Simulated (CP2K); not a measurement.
**AM1 run of BPH2OF2 (SMILES FB(F)OP)**

What is the vertical electron affinity of BPH2OF2 at AM1? 

The results are computed with CP2K 2026.2.

2 further runs of the same task are left out: 2 set aside as unsound or not needed.

## 1. The molecule

BPH2OF2: 7 atoms, total charge 0, spin state singlet. SMILES: `FB(F)OP`. Geometry: relaxed at GFN2-xTB. This is one conformer, not always the lowest.

Bond lengths: F1–B2 1.316 Å, B2–F3 1.323 Å, B2–O4 1.314 Å, O4–P5 1.682 Å, P5–H6 1.407 Å, P5–H7 1.401 Å. Angles: F1–B2–F3 115.9°, F1–B2–O4 120.1°, F3–B2–O4 123.9°, B2–O4–P5 136.1°, O4–P5–H6 96.3°, O4–P5–H7 91.5°, H6–P5–H7 91.9°.

## 2. Energy and gradient at AM1

gas.inp

```
&FORCE_EVAL
    METHOD QUICKSTEP
    &DFT
        &QS
            METHOD AM1
            EPS_DEFAULT 1.0E-10
            &SE
                &COULOMB
                    CUTOFF [angstrom] 50
                    RC_RANGE [angstrom] 0
                &END COULOMB
                &EXCHANGE
                    CUTOFF [angstrom] 50
                    RC_RANGE [angstrom] 0
                &END EXCHANGE
            &END SE
        &END QS
        # no periodic images
        &POISSON
            PERIODIC NONE
            POISSON_SOLVER ANALYTIC
        &END POISSON
        &SCF
            SCF_GUESS ATOMIC
            EPS_SCF 1.0E-07
            MAX_SCF 150
            ADDED_MOS 8
            &DIAGONALIZATION
                ALGORITHM STANDARD
            &END DIAGONALIZATION
            &MIXING
                METHOD DIRECT_P_MIXING
                ALPHA 0.4
            &END MIXING
        &END SCF
        &PRINT
            &MOMENTS
                PERIODIC F
                REFERENCE COM
                MAX_MOMENT 1
            &END MOMENTS
            &MO ON
                ENERGIES T
                OCCUPATION_NUMBERS T
                NDIGITS 6
                &EACH
                    QS_SCF 0
                &END EACH
                ADD_LAST NUMERIC
            &END MO
            &HIRSHFELD OFF
            &END HIRSHFELD
        &END PRINT
    &END DFT
    # structure
    &SUBSYS
        # box in angstrom
        &CELL
            ABC 14.3 15.7 14.4
            PERIODIC NONE
        &END CELL
        &COORD
            F      8.307395     6.022005     8.317025
            B      7.287455     6.737755     7.894175
            F      6.106425     6.416125     8.397215
            O      7.481185     7.726435     7.050965
            P      6.507195     8.767205     6.158755
            H      5.992605     9.478335     7.257975
            H      7.560805     9.677995     6.002785
        &END COORD
    &END SUBSYS
    # extra output
    &PRINT
        &FORCES ON
        &END FORCES
    &END PRINT
&END FORCE_EVAL
&GLOBAL
    PROJECT_NAME gas
    RUN_TYPE ENERGY_FORCE
    PRINT_LEVEL MEDIUM
&END GLOBAL
```

The run is started by

```sh
$ OMP_NUM_THREADS=1 cp2k.psmp gas.inp > gas.out
```

Standard output:

```text
CP2K| version string:                                       CP2K version 2026.2
[...]
 GLOBAL| Method name                                                        CP2K
[...]
 GLOBAL| Run type                                                   ENERGY_FORCE
[...]
 *** WARNING in qs_environment.F:2210 :: More added MOs requested than     ***
 *** available. The full set of unoccupied MOs will be used. Use           ***
 *** 'ADDED_MOS -1' to always use all available MOs and to get rid of this ***
[...]
                             - Atoms:                                          7
[...]
                             - Spherical basis functions:                     22
[...]
 Number of electrons:                                                         30
[...]
     1 P_Mix/Diag. 0.40E+00    0.0     0.76012884       -50.2069301550 -5.02E+01
[...]
    19 DIIS/Diag.  0.45E-07    0.0     0.00000009       -55.8570618598 -1.42E-14
  *** SCF run converged in    19 steps ***
  Core-core repulsion energy [eV]:                           2157.28918827481630
  Core Hamiltonian energy [eV]:                             -2514.11249867193374
  Two-electron integral energy [eV]:                        -2326.24928193751748
  Electronic energy [eV]:                                   -3677.23713964069202
  Total energy [eV]:                                        -1519.94795136587618
  Atomic reference energy [eV]:                              1509.52890504506331
  Heat of formation [kcal/mol]:                              -240.26893508034124
[...]
 SE_DIPOLE| Moment [Debye]          0.57391300      -2.43892198       0.69623908
 SE_DIPOLE| Derivative [a.u.]       0.00000000       0.00000000       0.00000000
 ENERGY| Total FORCE_EVAL ( QS ) energy [hartree]            -55.857061859779762
 FORCES| Atomic forces [hartree/bohr]
 FORCES|   Atom     x               y               z               |f|
 FORCES|      1 -9.18599353E-03  1.52438853E-02 -1.08206845E-02   2.08289638E-02
 FORCES|      2 -3.59359619E-02 -2.29493090E-02  2.12560375E-02   4.76432920E-02
 FORCES|      3  1.54198121E-02 -6.06236318E-03  2.66693672E-03   1.67819965E-02
 FORCES|      4  2.34164168E-02  2.35407924E-02 -2.51532835E-02   4.16555538E-02
 FORCES|      5  1.67284982E-02  1.11220988E-02  3.16792287E-02   3.75115617E-02
 FORCES|      6  2.24953177E-03 -9.36396603E-03 -1.70986108E-02   1.96241368E-02
 FORCES|      7 -1.26923034E-02 -1.15311384E-02 -2.52962396E-03   1.73338027E-02
 FORCES| Sum     1.20736754E-15  6.66133815E-16  5.55111512E-16
 FORCES| Total atomic force                                       1.48647887E-15
[...]
```

Wall time 0.42 s (1 thread of Arm Neoverse N1, shared host); peak memory 0.14 GiB.

## 3. The doublet anion, same level

mol.inp

```
&GLOBAL
   PROJECT mol
   RUN_TYPE ENERGY_FORCE
   PRINT_LEVEL MEDIUM
&END GLOBAL

&FORCE_EVAL
   METHOD QUICKSTEP
   &DFT
      CHARGE -1
      MULTIPLICITY 2
      UKS T
      &QS
         METHOD AM1
         EPS_DEFAULT 1.0E-10
         &SE
            &COULOMB
               CUTOFF [angstrom] 50
               RC_RANGE [angstrom] 0
            &END COULOMB
            &EXCHANGE
               CUTOFF [angstrom] 50
               RC_RANGE [angstrom] 0
            &END EXCHANGE
         &END SE
      &END QS
      &POISSON
         PERIODIC NONE
         POISSON_SOLVER ANALYTIC
      &END POISSON
      &SCF
         SCF_GUESS ATOMIC
         EPS_SCF 1.0E-07
         MAX_SCF 40
         &OT
            MINIMIZER DIIS
            PRECONDITIONER FULL_ALL
         &END OT
         &OUTER_SCF
            EPS_SCF 1.0E-07
            MAX_SCF 5
         &END OUTER_SCF
      &END SCF
      &PRINT
         &MOMENTS
            PERIODIC F
            REFERENCE COM
            MAX_MOMENT 1
         &END MOMENTS
         &MO_CUBES
            NLUMO 1
            NHOMO -1
            WRITE_CUBE F
         &END MO_CUBES
         &HIRSHFELD OFF
         &END HIRSHFELD
      &END PRINT
   &END DFT
   &SUBSYS
      &CELL
         ABC 14.3 15.7 14.4
         PERIODIC NONE
      &END CELL
      &COORD
         F      8.307395     6.022005     8.317025
         B      7.287455     6.737755     7.894175
         F      6.106425     6.416125     8.397215
         O      7.481185     7.726435     7.050965
         P      6.507195     8.767205     6.158755
         H      5.992605     9.478335     7.257975
         H      7.560805     9.677995     6.002785
      &END COORD
   &END SUBSYS
   &PRINT
      &FORCES ON
      &END FORCES
   &END PRINT
&END FORCE_EVAL
```

The run is started by

```sh
$ OMP_NUM_THREADS=1 cp2k.psmp -i mol.inp > mol.out 2>&1
```

Standard output:

```text
CP2K| version string:                                       CP2K version 2026.2
[...]
 GLOBAL| Method name                                                        CP2K
[...]
 GLOBAL| Run type                                                   ENERGY_FORCE
[...]
                             - Atoms:                                          7
[...]
                             - Spherical basis functions:                     22
[...]
 Number of electrons:                                                         16
[...]
     1 OT DIIS     0.15E+00    0.0     0.16913516       -51.1437406002 -5.11E+01
[...]
     9 OT DIIS     0.15E+00    0.0     0.00000005       -55.8768583925 -8.78E-12
  *** SCF run converged in     9 steps ***
  Core-core repulsion energy [eV]:                           2157.28918827481630
  Core Hamiltonian energy [eV]:                             -2551.47372676171972
  Two-electron integral energy [eV]:                        -2252.60420785851193
  Electronic energy [eV]:                                   -3677.77583069097545
  Total energy [eV]:                                        -1520.48664241615938
  Atomic reference energy [eV]:                              1509.52890504506331
  Heat of formation [kcal/mol]:                              -252.69144679624407
[...]
 SE_DIPOLE| Moment [Debye]         -0.33197433       0.48569379      -1.93984974
 SE_DIPOLE| Derivative [a.u.]       0.00000000       0.00000000       0.00000000
 *** WARNING in qs_scf_post_se.F:140 :: Printing of MO cube files not ***
 *** implemented for Semi-Empirical method.                           ***
 ENERGY| Total FORCE_EVAL ( QS ) energy [hartree]            -55.876858392478468
 FORCES| Atomic forces [hartree/bohr]
 FORCES|   Atom     x               y               z               |f|
 FORCES|      1  7.45877721E-03 -1.31062677E-02  8.55595033E-03   1.73381630E-02
 FORCES|      2 -1.65490851E-02  3.26098574E-02 -2.12162302E-02   4.22776943E-02
 FORCES|      3  1.52126560E-03 -2.06850173E-02  1.65354043E-02   2.65255308E-02
 FORCES|      4  3.20402359E-02 -4.17997840E-02  2.78081870E-02   5.95574842E-02
 FORCES|      5 -1.44440358E-02  5.36605581E-02 -1.53423375E-02   5.76495705E-02
 FORCES|      6  5.41418146E-04 -5.59243009E-03 -1.24504318E-02   1.36594898E-02
 FORCES|      7 -1.05685760E-02 -5.08691641E-03 -3.89054222E-03   1.23575012E-02
 FORCES| Sum    -1.11022302E-16  4.16333634E-16 -1.41553436E-15
 FORCES| Total atomic force                                       1.47966116E-15
[...]
```

Run time: 1.5 s. Hardware: 1 thread of Arm Neoverse N1, shared host; peak memory 0.14 GiB.

## 4. Outcome

Level: AM1.

```
                                                  quantity            value
                             singlet BPH2OF2: total energy     -55.85706 Eh
                            singlet BPH2OF2: dipole moment           2.60 D
                              singlet BPH2OF2: HOMO energy        -10.51 eV
                              singlet BPH2OF2: LUMO energy         -0.02 eV
                            singlet BPH2OF2: HOMO–LUMO gap         10.48 eV
singlet BPH2OF2: heat of formation at this unrelaxed shape  -240.3 kcal/mol
                 singlet BPH2OF2: largest force on an atom       2.450 eV/Å
                               doublet anion: total energy     -55.87686 Eh
  doublet anion: heat of formation at this unrelaxed shape  -252.7 kcal/mol
                   doublet anion: largest force on an atom       3.063 eV/Å
         vertical electron affinity (to the doublet anion)         0.539 eV
```

What this shows: At fixed nuclei the extra electron is bound by 0.54 eV (52.0 kJ/mol). The largest force (singlet BPH2OF2) is 2.45 eV/Å: the shape isn't a stationary point for this species at this level. A minimal valence basis can't be trusted even for the sign of an electron affinity.
